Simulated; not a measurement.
# GeH2Cl2 (dichlorogermane) at r2SCAN/def2-SVPD

Aim: the vertical electron affinity of GeH2Cl2 (dichlorogermane) at r2SCAN/def2-SVPD, from 2 runs. 

Program for the calculation: unnamed code.

38 further runs of the same task are left out: 2 that didn't finish, 36 set aside as unsound or not needed. Runs told in other sessions of the task aren't counted.

**1. The system as given**

GeH2Cl2: 5 atoms, total charge 0, spin state singlet. SMILES: `[Cl][GeH2][Cl]`. The shape is that of a PBE0-D4/def2-TZVP optimisation.

Bond lengths: Cl1–Ge2 2.140 Å, Ge2–Cl3 2.140 Å, Ge2–H4 1.528 Å, Ge2–H5 1.528 Å. Angles: Cl1–Ge2–Cl3 108.2°, Cl1–Ge2–H4 108.2°, Cl1–Ge2–H5 108.2°, Cl3–Ge2–H4 108.2°, Cl3–Ge2–H5 108.2°, H4–Ge2–H5 115.8°.

**2. The energy at r2SCAN/def2-SVPD**

in.yaml

```yaml
crystal:
  periodic: [false, false, false]
  atoms:
    - {symbol: Cl, position_ang: [-1.771500, -0.157700, 0.977200]}
    - {symbol: Ge, position_ang: [0.027400, 0.080300, -0.156400]}
    - {symbol: Cl, position_ang: [1.579400, -1.030200, 0.811000]}
    - {symbol: H, position_ang: [-0.198900, -0.525000, -1.541400]}
    - {symbol: H, position_ang: [0.413600, 1.558900, -0.131900]}
basis:
  gaussian:
    orbitals: def2-SVPD
hamiltonian:
  xc: r2scan
accuracy: high
output:
  orbitals: {seedname: orbitals}
```

Started as:

```bash
$ dft run in.yaml --threads 1 --pin off --max-ram 3480MiB --events-out events.jsonl --progress --plain --runs-dir runs
```

What it wrote:

```text
Warning: RAYON_NUM_THREADS=1 ignored (pool sized by the plan → 1); use --threads N
Functional definition: r2SCAN
  name "r2SCAN"
  parameter k0 = 0.174
  parameter k1 = 0.065
  parameter a1 = 4.9479
  exchange = r2scan_x(k0 = k0, k1 = k1, a1 = a1)
  correlation = r2scan_c
2033 factors; integrals over basis functions are off by at most 4.6e-9 eV
mean field evaluation 1: about -81581.2856 eV, gradient 2.2e1 eV
mean field evaluation 2: about -81580.8803 eV, gradient 2.8e1 eV
mean field evaluation 4: about -81582.0363 eV, gradient 8.5e-1 eV
mean field evaluation 8: about -81582.0365 eV, gradient 1.7e-2 eV
mean field evaluation 16: about -81582.0365 eV, gradient 1.0e-6 eV
mean field -81582.03647043 eV, -2998.0845419980 hartree, gradient 2.9e-8 eV, S^2 0.000000; 0 other end points of the search recorded, 0 dependent functions left out
reference -81582.03647138 eV, -2998.0845420328 hartree; 34, 34 occupied and 74, 74 virtual orbitals, 2033 factors
Total energy: -81582.03647138 eV, -2998.0845420328 hartree
```

Run time: 17 s. Hardware: 1 thread of Arm Neoverse V1, shared host; peak memory 0.33 GiB.

**3. The doublet anion**

input.yaml

```yaml
crystal:
  periodic: [false, false, false]
  atoms:
    - symbol: Cl
      position_ang: [-1.771500, -0.157700, 0.977200]
    - symbol: Ge
      position_ang: [0.027400, 0.080300, -0.156400]
    - symbol: Cl
      position_ang: [1.579400, -1.030200, 0.811000]
    - symbol: H
      position_ang: [-0.198900, -0.525000, -1.541400]
    - symbol: H
      position_ang: [0.413600, 1.558900, -0.131900]
basis:
  gaussian:
    orbitals: def2-SVPD
accuracy: high
hamiltonian:
  xc: {name: r2SCAN}
magnetization:
  spin_polarized: true
  initial_magnetization: 1
total_charge: -1
output: {orbitals: {seedname: orbitals}}
```

Started as:

```bash
$ dft run input.yaml --threads 1 --pin off --max-ram 3480MiB --events-out events.jsonl --progress --plain --runs-dir runs
```

What it wrote (excerpt; [...] marks lines left out):

```text
Warning: RAYON_NUM_THREADS=1 ignored (pool sized by the plan → 1); use --threads N
[... 7 set-up lines as earlier in the session ...]
2033 factors; integrals over basis functions are off by at most 4.6e-9 eV
mean field evaluation 1: about -81580.0243 eV, gradient 1.7e1 eV
mean field evaluation 2: about -81578.9672 eV, gradient 2.4e1 eV
mean field evaluation 4: about -81581.4286 eV, gradient 7.6e-1 eV
mean field evaluation 8: about -81581.4302 eV, gradient 6.6e-2 eV
mean field evaluation 16: about -81581.4303 eV, gradient 3.3e-4 eV
mean field evaluation 32: about -81581.0225 eV, gradient 3.4e0 eV
mean field -81581.43025723 eV, -2998.0622640735 hartree, gradient 2.3e-8 eV, S^2 0.752395; 6 other end points of the search recorded, 0 dependent functions left out
reference -81581.43026879 eV, -2998.0622644984 hartree; 35, 34 occupied and 73, 74 virtual orbitals, 2033 factors
Total energy: -81581.43026879 eV, -2998.0622644984 hartree
```

Run time: 56 s. Hardware: 1 thread of Arm Neoverse V1, shared host; peak memory 0.5 GiB.

**4. Outcome**

Level: r2SCAN/def2-SVPD.

| quantity | value |
| --- | --- |
| singlet GeH2Cl2: total energy | -2998.08454 Eh |
| singlet GeH2Cl2: HOMO energy | -8.09 eV |
| singlet GeH2Cl2: LUMO energy | -1.56 eV |
| singlet GeH2Cl2: HOMO–LUMO gap | 6.53 eV |
| doublet anion: total energy | -2998.06226 Eh |
| doublet anion: HOMO energy (highest over α and β) | 2.64 eV |
| doublet anion: LUMO energy (lowest over α and β) | 3.68 eV |
| doublet anion: ⟨S²⟩ | 0.752 |
| vertical electron affinity (to the doublet anion) | -0.606 eV |

In words: The anion lies 0.61 eV (58.5 kJ/mol) above the neutral: the electron isn't bound at this level, and such a value depends on the basis. The HOMO (doublet anion) lies at positive energy, 2.64 eV, from the functional's self-interaction, a short basis or an electron that isn't bound; only total energies against the neutral tell.
